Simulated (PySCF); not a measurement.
# OsBr₆ (-2): ligand-field states

Wanted: ligand-field states for OsBr₆ (-2).

Programs: PySCF 2.14.0, with routines of our own; each step states its level. All values are computed. Atoms count from 0.

## 1. The system as given

7 atoms, charge -2, states of the metal's open shell are computed; geometry from: model geometry, bond lengths from ionic radii.

## 2. Ligand-field states: state-averaged CASSCF in water

What the job is given:

```
{"job": {"kind": "lf", "basis": {"metal": "x2c-TZVPall", "ligand": "x2c-SVPall"}, "nevpt": true, "solvent": "water"}, "charge": -2, "metal": "Os", "open_shell": "d4"}
Os     0.000000     0.000000     0.000000
Br     0.000000     0.000000     2.490000
Br     0.000000     0.000000    -2.490000
Br     2.490000     0.000000     0.000000
Br    -2.490000     0.000000     0.000000
Br     0.000000     2.490000     0.000000
Br    -0.000000    -2.490000     0.000000
```

Method: state-averaged CASSCF of the metal d shell, SC-NEVPT2 on the averaged canonical orbitals, state-interaction spin-orbit coupling.

Launch:

```console
OMP_NUM_THREADS=1 python lf_run.py task.json out
```

This one command runs all jobs of the session in turn.

Standard output:

```text
basis functions 273, electrons 288, active (4e, 5o)
stage 1: DIIS on the effective Fock matrix, level shift 0.30
cycle   1  E = -32873.3059862915  dE = -3.287e+04  max|g| = 1.679e+00
cycle   2  E = -32874.8908834293  dE = -1.585e+00  max|g| = 9.176e-01
cycle   3  E = -32876.4129708664  dE = -1.522e+00  max|g| = 5.064e-01
cycle   4  E = -32876.6242201833  dE = -2.112e-01  max|g| = 2.636e-01
cycle   5  E = -32876.6789828101  dE = -5.476e-02  max|g| = 1.320e-01
cycle   6  E = -32876.7007039527  dE = -2.172e-02  max|g| = 2.687e-02
cycle   7  E = -32876.7028227602  dE = -2.119e-03  max|g| = 9.635e-03
cycle   8  E = -32876.7033215053  dE = -4.987e-04  max|g| = 1.043e-02
cycle   9  E = -32876.7035331591  dE = -2.117e-04  max|g| = 4.012e-03
cycle  10  E = -32876.7035732532  dE = -4.009e-05  max|g| = 4.248e-03
cycle  11  E = -32876.7035988770  dE = -2.562e-05  max|g| = 2.710e-03
...
cycle  33  E = -32876.7036145648  dE = -7.334e-09  max|g| = 1.396e-04
cycle  34  E = -32876.7036145707  dE = -5.872e-09  max|g| = 1.248e-04
cycle  35  E = -32876.7036145754  dE = -4.744e-09  max|g| = 1.115e-04
cycle  36  E = -32876.7036145793  dE = -3.834e-09  max|g| = 9.945e-05
cycle  37  E = -32876.7036145823  dE = -3.078e-09  max|g| = 8.851e-05
cycle  38  E = -32876.7036145849  dE = -2.525e-09  max|g| = 7.844e-05
cycle  39  E = -32876.7036145868  dE = -1.957e-09  max|g| = 6.969e-05
cycle  40  E = -32876.7036145884  dE = -1.535e-09  max|g| = 6.195e-05
stage 2: quasi-Newton rotations from the point of smallest gradient
cycle  43  E = -32876.7036145926  dE = -4.213e-09  max|g| = 2.624e-05
cycle  44  E = -32876.7036145939  dE = -1.382e-09  max|g| = 6.679e-06
converged average energy = -32876.7036145939

 mult deg   label        CASSCF/cm-1   NEVPT2/cm-1
   3   3   3T1g                0.0           0.0
   1   3   1T2g             7457.6        7249.8
   1   2   1Eg              8424.5        7837.9
   1   1   1A1g            17072.7       16657.8
   5   2   5Eg             11064.4       18200.9
   3   2   3Eg             21594.1       27510.7
   3   3   3T1g            24294.6       30425.2
   3   3   3T2g            24847.3       30866.4
   3   1   3A1g            25612.5       31276.9
   3   1   3A2g            26446.0       32025.1
   3   2   3Eg             27012.2       32172.9
   1   3   1T2g            29046.1       34691.2
   1   1   1A2g            29123.8       34783.3
   1   3   1T1g            30629.9       35944.8
   1   2   1Eg             31596.2       36197.6
   1   1   1A1g            37329.9       39234.7
   3   3   3T2g            36269.2       39666.7
   3   3   3T1g            36113.4       40111.3
   1   3   1T1g            41466.2       44075.6
   1   3   1T2g            42824.1       45242.7
   5   3   5T2g            39338.4       50256.3
   3   3   3T1g            49627.7       58398.1
   3   3   3T2g            50112.9       58910.9
   3   3   3T2g            53332.7       60639.5
   3   3   3T1g            55166.7       62126.6
   3   2   3Eg             53834.7       62269.5
   1   3   1T2g            54493.4       62988.4
   1   2   1Eg             55920.8       64056.0
   1   1   1A1g            56998.1       64761.1
   1   3   1T2g            60203.1       66200.8
   3   3   3T1g            63585.3       67645.3
   1   3   1T1g            62111.7       67683.3
   1   1   1A2g            61951.8       67766.2
   3   1   3A2g            67266.9       71720.1
   1   2   1Eg             68870.8       72708.7
   1   3   1T2g            73922.0       75243.8
   1   2   1Eg             82076.2       81436.4
   1   1   1A1g            87453.4       86090.8
   3   3   3T1g            81337.0       88375.3
   3   3   3T2g            85951.1       91551.2
   1   3   1T1g            84605.5       91793.4
   1   3   1T2g            93451.3       96197.0
   1   1   1A1g           118476.4      118692.7

spin-orbit levels / cm-1
      0.00  x1  3T1g 0.88 1A1g 0.07
   3283.22  x3  3T1g 0.96
   5695.99  x3  3T1g 0.83 1T2g 0.14
   5879.80  x2  3T1g 0.87 1Eg 0.10
  13272.04  x3  1T2g 0.82 3T1g 0.15
  13658.48  x2  1Eg 0.87 3T1g 0.10
  22873.72  x1  1A1g 0.86 3T1g 0.07 3T1g 0.04
  23267.71  x1  5Eg 0.96
  23327.05  x3  5Eg 0.94
  23397.17  x2  5Eg 0.93
  23440.30  x3  5Eg 0.91
  23504.27  x1  5Eg 0.88 3T1g 0.04
  31367.09  x3  3Eg 0.69 3T1g 0.10 3T2g 0.08
  32514.62  x3  3Eg 0.89
  33748.12  x1  3T1g 0.87 1A1g 0.04 5Eg 0.04
  34093.17  x3  3T1g 0.60 3A1g 0.12 3Eg 0.11
  34823.89  x2  3T2g 0.79 3T1g 0.06 3T1g 0.06
  35322.54  x3  3T2g 0.75 3Eg 0.13 3T1g 0.04
  35876.60  x3  3T2g 0.38 3Eg 0.37 1T2g 0.11
  36375.96  x3  3A2g 0.40 3T1g 0.32 3T2g 0.09
  36836.48  x3  3A1g 0.78 3T1g 0.14
  37027.19  x3  3A2g 0.46 3T1g 0.35 1T2g 0.03
  37083.51  x2  3T1g 0.88 3T2g 0.06
  37777.40  x3  3Eg 0.88 3T2g 0.05
  37963.79  x1  3T2g 0.81 1A2g 0.14 3T2g 0.04
  38130.52  x3  3Eg 0.38 3T2g 0.32 3T1g 0.22
```

Wall time 6.5 min (1 thread of Arm Neoverse N1, shared host); peak memory 1.1 GiB.

Warnings kept with the result: an active orbital is not mainly the metal shell.

An active orbital is only 60 % metal, under the run's own bar for a metal shell, so levels, ζ, ground spin and magnetism of this run may not be those of the metal's shell and are not read here.

## 3. Ligand-field states: state-averaged CASSCF (bond length × 0.92) in water

What the job is given:

```
{"job": {"kind": "lf", "basis": {"metal": "x2c-TZVPall", "ligand": "x2c-SVPall"}, "nevpt": true, "solvent": "water", "reuse": true}, "charge": -2, "metal": "Os", "open_shell": "d4"}
Os     0.000000     0.000000     0.000000
Br     0.000000     0.000000     2.290800
Br     0.000000     0.000000    -2.290800
Br     2.290800     0.000000     0.000000
Br    -2.290800     0.000000     0.000000
Br     0.000000     2.290800     0.000000
Br    -0.000000    -2.290800     0.000000
```

Level: state-averaged CASSCF of the metal d shell, SC-NEVPT2 on the averaged canonical orbitals, state-interaction spin-orbit coupling.

Standard output:

```text
basis functions 273, electrons 288, active (4e, 5o)
start from the orbitals of the previous structure
stage 1: DIIS on the effective Fock matrix, level shift 0.30
cycle   1  E = -32864.4507068026  dE = -3.286e+04  max|g| = 1.513e+02
cycle   2  E = -32874.6939101928  dE = -1.024e+01  max|g| = 9.013e-01
cycle   3  E = -32875.7188780278  dE = -1.025e+00  max|g| = 6.611e-01
cycle   4  E = -32876.4483733638  dE = -7.295e-01  max|g| = 1.490e-01
cycle   5  E = -32876.4998768406  dE = -5.150e-02  max|g| = 4.663e-02
cycle   6  E = -32876.5030974314  dE = -3.221e-03  max|g| = 2.971e-02
cycle   7  E = -32876.5043401837  dE = -1.243e-03  max|g| = 1.690e-02
cycle   8  E = -32876.5046777153  dE = -3.375e-04  max|g| = 9.046e-03
cycle   9  E = -32876.5047736130  dE = -9.590e-05  max|g| = 4.775e-03
cycle  10  E = -32876.5047995223  dE = -2.591e-05  max|g| = 2.383e-03
cycle  11  E = -32876.5048065452  dE = -7.023e-06  max|g| = 1.155e-03
cycle  12  E = -32876.5048081394  dE = -1.594e-06  max|g| = 5.908e-04
cycle  13  E = -32876.5048085114  dE = -3.720e-07  max|g| = 3.127e-04
cycle  14  E = -32876.5048086001  dE = -8.876e-08  max|g| = 1.667e-04
cycle  15  E = -32876.5048086266  dE = -2.641e-08  max|g| = 8.787e-05
cycle  16  E = -32876.5048086352  dE = -8.666e-09  max|g| = 4.541e-05
cycle  17  E = -32876.5048086372  dE = -2.015e-09  max|g| = 2.365e-05
cycle  18  E = -32876.5048086377  dE = -5.020e-10  max|g| = 1.068e-05
cycle  19  E = -32876.5048086379  dE = -1.382e-10  max|g| = 6.352e-06
converged average energy = -32876.5048086379

 mult deg   label        CASSCF/cm-1   NEVPT2/cm-1
   3   3   3T1g                0.0           0.0
   1   3   1T2g             6690.3        6275.8
   1   2   1Eg              7708.9        6821.8
   1   1   1A1g            16579.9       14646.5
   5   2   5Eg             23558.1       28277.2
   3   2   3Eg             32799.4       36275.2
   3   3   3T1g            35064.8       38694.5
   3   3   3T2g            35532.3       39080.3
   3   1   3A1g            36162.2       39404.0
   3   1   3A2g            37114.8       40122.9
   3   2   3Eg             37434.4       40135.9
   1   3   1T2g            39320.9       42439.0
   1   1   1A2g            39360.0       42455.2
   1   3   1T1g            40670.8       43418.8
   1   2   1Eg             41479.5       43748.3
   1   1   1A1g            45327.3       45910.3
   3   3   3T2g            46283.5       46726.3
   3   3   3T1g            46438.0       47094.5
   1   3   1T1g            50843.7       50543.8
   1   3   1T2g            52134.8       51523.3
   5   3   5T2g            61465.0       68235.3
   3   3   3T1g            70788.4       75550.9
   3   3   3T2g            70936.8       75854.4
   3   3   3T2g            74248.1       77492.7
   3   3   3T1g            74781.6       78414.2
   3   2   3Eg             74324.4       78634.7
   1   3   1T2g            74885.1       79411.9
   1   2   1Eg             76280.3       80432.1
   1   1   1A1g            77164.4       80996.7
   1   3   1T2g            79850.5       82188.5
   1   3   1T1g            81628.3       83457.0
   1   1   1A2g            81954.1       83695.7
   3   3   3T1g            84110.3       83879.6
   3   1   3A2g            85746.5       86517.3
   1   2   1Eg             87983.3       87927.9
   1   3   1T2g            92415.7       90187.3
   1   2   1Eg            100340.7       95561.1
   1   1   1A1g           105391.3       99313.6
   3   3   3T1g           111034.7      114063.1
   3   3   3T2g           115522.7      116844.1
   1   3   1T1g           114138.5      117104.4
   1   3   1T2g           122042.4      121076.3
   1   1   1A1g           155823.6      153538.3

spin-orbit levels / cm-1
      0.00  x1  3T1g 0.91 1A1g 0.07
   3010.42  x2  3T1g 0.98
   3010.45  x1  3T1g 0.98
   5206.31  x3  3T1g 0.83 1T2g 0.16
   5373.41  x1  3T1g 0.86 1Eg 0.12
   5373.42  x1  3T1g 0.86 1Eg 0.12
  11906.00  x1  1T2g 0.82 3T1g 0.16
  11906.03  x2  1T2g 0.82 3T1g 0.16
  12278.39  x1  1Eg 0.86 3T1g 0.12
  12278.41  x1  1Eg 0.86 3T1g 0.12
  20560.52  x1  1A1g 0.91 3T1g 0.07
  32691.09  x1  5Eg 0.96
  32699.95  x1  5Eg 0.95
  32700.01  x2  5Eg 0.95
  32713.82  x2  5Eg 0.94
  32721.83  x2  5Eg 0.93
  32721.88  x1  5Eg 0.93
  32741.48  x1  5Eg 0.91 3T1g 0.03
  39500.94  x1  3Eg 0.66 3T1g 0.11 3T2g 0.10
  39500.96  x2  3Eg 0.66 3T1g 0.11 3T2g 0.10
  40618.96  x2  3Eg 0.88
  40618.99  x1  3Eg 0.88
  41516.30  x1  3T1g 0.90 5Eg 0.05
  41915.49  x3  3T1g 0.56 3A1g 0.14 3Eg 0.10
  42574.22  x1  3T2g 0.83 3T1g 0.05 3T1g 0.05
  42574.25  x1  3T2g 0.83 3T1g 0.05 3T1g 0.05
  43160.55  x3  3T2g 0.72 3Eg 0.17 3T1g 0.05
  43390.14  x3  3Eg 0.39 3T2g 0.35 1T2g 0.12
  44060.55  x1  3A2g 0.37 3T1g 0.34 3Eg 0.11
  44060.58  x2  3A2g 0.37 3T1g 0.34 3Eg 0.11
```

Wall time 3.3 min (1 thread of Arm Neoverse N1, shared host); peak memory 0.64 GiB.

Warnings kept with the result: an active orbital is not mainly the metal shell.

An active orbital is only 55 % metal, under the run's own bar for a metal shell, so levels, ζ, ground spin and magnetism of this run may not be those of the metal's shell and are not read here.

## 4. Ligand-field states: state-averaged CASSCF (bond length × 0.95) in water

What the job is given:

```
{"job": {"kind": "lf", "basis": {"metal": "x2c-TZVPall", "ligand": "x2c-SVPall"}, "nevpt": true, "solvent": "water", "reuse": true}, "charge": -2, "metal": "Os", "open_shell": "d4"}
Os     0.000000     0.000000     0.000000
Br     0.000000     0.000000     2.365500
Br     0.000000     0.000000    -2.365500
Br     2.365500     0.000000     0.000000
Br    -2.365500     0.000000     0.000000
Br     0.000000     2.365500     0.000000
Br    -0.000000    -2.365500     0.000000
```

Method: state-averaged CASSCF of the metal d shell, SC-NEVPT2 on the averaged canonical orbitals, state-interaction spin-orbit coupling.

Standard output:

```text
basis functions 273, electrons 288, active (4e, 5o)
start from the orbitals of the previous structure
stage 1: DIIS on the effective Fock matrix, level shift 0.30
cycle   1  E = -32873.9057937867  dE = -3.287e+04  max|g| = 7.160e+01
cycle   2  E = -32876.5392010475  dE = -2.633e+00  max|g| = 3.035e-01
cycle   3  E = -32876.5995513851  dE = -6.035e-02  max|g| = 7.925e-02
cycle   4  E = -32876.6054683981  dE = -5.917e-03  max|g| = 2.674e-02
cycle   5  E = -32876.6064310193  dE = -9.626e-04  max|g| = 2.324e-02
cycle   6  E = -32876.6069470349  dE = -5.160e-04  max|g| = 9.874e-03
cycle   7  E = -32876.6070680690  dE = -1.210e-04  max|g| = 5.459e-03
cycle   8  E = -32876.6070996685  dE = -3.160e-05  max|g| = 2.955e-03
cycle   9  E = -32876.6071090019  dE = -9.333e-06  max|g| = 1.466e-03
cycle  10  E = -32876.6071114286  dE = -2.427e-06  max|g| = 7.283e-04
cycle  11  E = -32876.6071119512  dE = -5.225e-07  max|g| = 3.529e-04
cycle  12  E = -32876.6071120779  dE = -1.267e-07  max|g| = 1.694e-04
cycle  13  E = -32876.6071121082  dE = -3.038e-08  max|g| = 8.368e-05
cycle  14  E = -32876.6071121156  dE = -7.371e-09  max|g| = 4.334e-05
cycle  15  E = -32876.6071121174  dE = -1.783e-09  max|g| = 2.231e-05
cycle  16  E = -32876.6071121178  dE = -4.366e-10  max|g| = 1.141e-05
cycle  17  E = -32876.6071121180  dE = -1.237e-10  max|g| = 5.823e-06
converged average energy = -32876.6071121180

 mult deg   label        CASSCF/cm-1   NEVPT2/cm-1
   3   3   3T1g                0.0           0.0
   1   3   1T2g             7033.5        6690.1
   1   2   1Eg              8012.8        7232.7
   1   1   1A1g            16969.7       15498.1
   5   2   5Eg             18394.8       24025.4
   3   2   3Eg             28201.6       32595.2
   3   3   3T1g            30612.6       35188.8
   3   3   3T2g            31119.3       35595.5
   3   1   3A1g            31818.0       35965.5
   3   1   3A2g            32744.4       36707.1
   3   2   3Eg             33160.0       36769.4
   1   3   1T2g            35095.4       39163.9
   1   1   1A2g            35165.3       39219.0
   1   3   1T1g            36553.4       40258.9
   1   2   1Eg             37430.8       40581.6
   1   1   1A1g            41932.4       43083.7
   3   3   3T2g            42197.4       43740.8
   3   3   3T1g            42268.0       44136.9
   1   3   1T1g            47035.2       47820.1
   1   3   1T2g            48384.5       48893.0
   5   3   5T2g            52255.7       60661.4
   3   3   3T1g            62022.4       68378.1
   3   3   3T2g            62295.6       68762.1
   3   3   3T2g            65596.0       70459.2
   3   3   3T1g            66583.2       71571.6
   3   2   3Eg             65798.6       71750.2
   1   3   1T2g            66444.0       72545.6
   1   2   1Eg             67838.6       73567.3
   1   1   1A1g            68796.6       74190.2
   1   3   1T2g            71724.5       75518.1
   1   3   1T1g            73536.1       76863.1
   1   1   1A2g            73662.7       77040.2
   3   3   3T1g            75670.6       77158.7
   3   1   3A2g            78051.6       80280.2
   1   2   1Eg             80071.8       81580.1
   1   3   1T2g            84758.7       83982.5
   1   2   1Eg             92803.1       89719.5
   1   1   1A1g            98062.5       93824.6
   3   3   3T1g            98587.1      103395.1
   3   3   3T2g           103150.3      106360.4
   1   3   1T1g           101795.1      106609.6
   1   3   1T2g           110098.8      110824.0
   1   1   1A1g           140005.3      139296.7

spin-orbit levels / cm-1
      0.00  x1  3T1g 0.90 1A1g 0.07
   3123.37  x3  3T1g 0.97
   5411.30  x3  3T1g 0.83 1T2g 0.15
   5582.99  x2  3T1g 0.87 1Eg 0.11
  12483.91  x3  1T2g 0.82 3T1g 0.15
  12845.81  x2  1Eg 0.87 3T1g 0.11
  21577.55  x1  1A1g 0.89 3T1g 0.07
  28695.08  x1  5Eg 0.96
  28718.78  x3  5Eg 0.95
  28749.10  x2  5Eg 0.94
  28770.22  x3  5Eg 0.92
  28805.19  x1  5Eg 0.91
  36065.42  x3  3Eg 0.67 3T1g 0.11 3T2g 0.09
  37199.17  x3  3Eg 0.88
  38192.34  x1  3T1g 0.90 5Eg 0.04
  38592.38  x3  3T1g 0.58 3A1g 0.13 3Eg 0.10
  39274.08  x2  3T2g 0.81 3T1g 0.05 3T1g 0.05
  39835.33  x3  3T2g 0.73 3Eg 0.16 3T1g 0.05
  40193.49  x3  3Eg 0.38 3T2g 0.37 1T2g 0.12
  40801.77  x3  3A2g 0.36 3T1g 0.35 3Eg 0.11
  41207.13  x3  3A1g 0.78 3T1g 0.15
  41391.61  x2  3T1g 0.89 3T2g 0.05
  41392.59  x3  3A2g 0.49 3T1g 0.37
  42030.91  x3  3Eg 0.89 3T2g 0.05
  42323.02  x1  3T2g 0.81 1A2g 0.13 3T2g 0.05
  42370.55  x3  3Eg 0.36 3T2g 0.35 3T1g 0.19
```

Run time: 3.1 min. Hardware: 1 thread of Arm Neoverse N1, shared host; peak memory 0.66 GiB.

Warnings kept with the result: an active orbital is not mainly the metal shell.

An active orbital is only 57 % metal, under the run's own bar for a metal shell, so levels, ζ, ground spin and magnetism of this run may not be those of the metal's shell and are not read here.

(Part 1 of 3 ends here.)
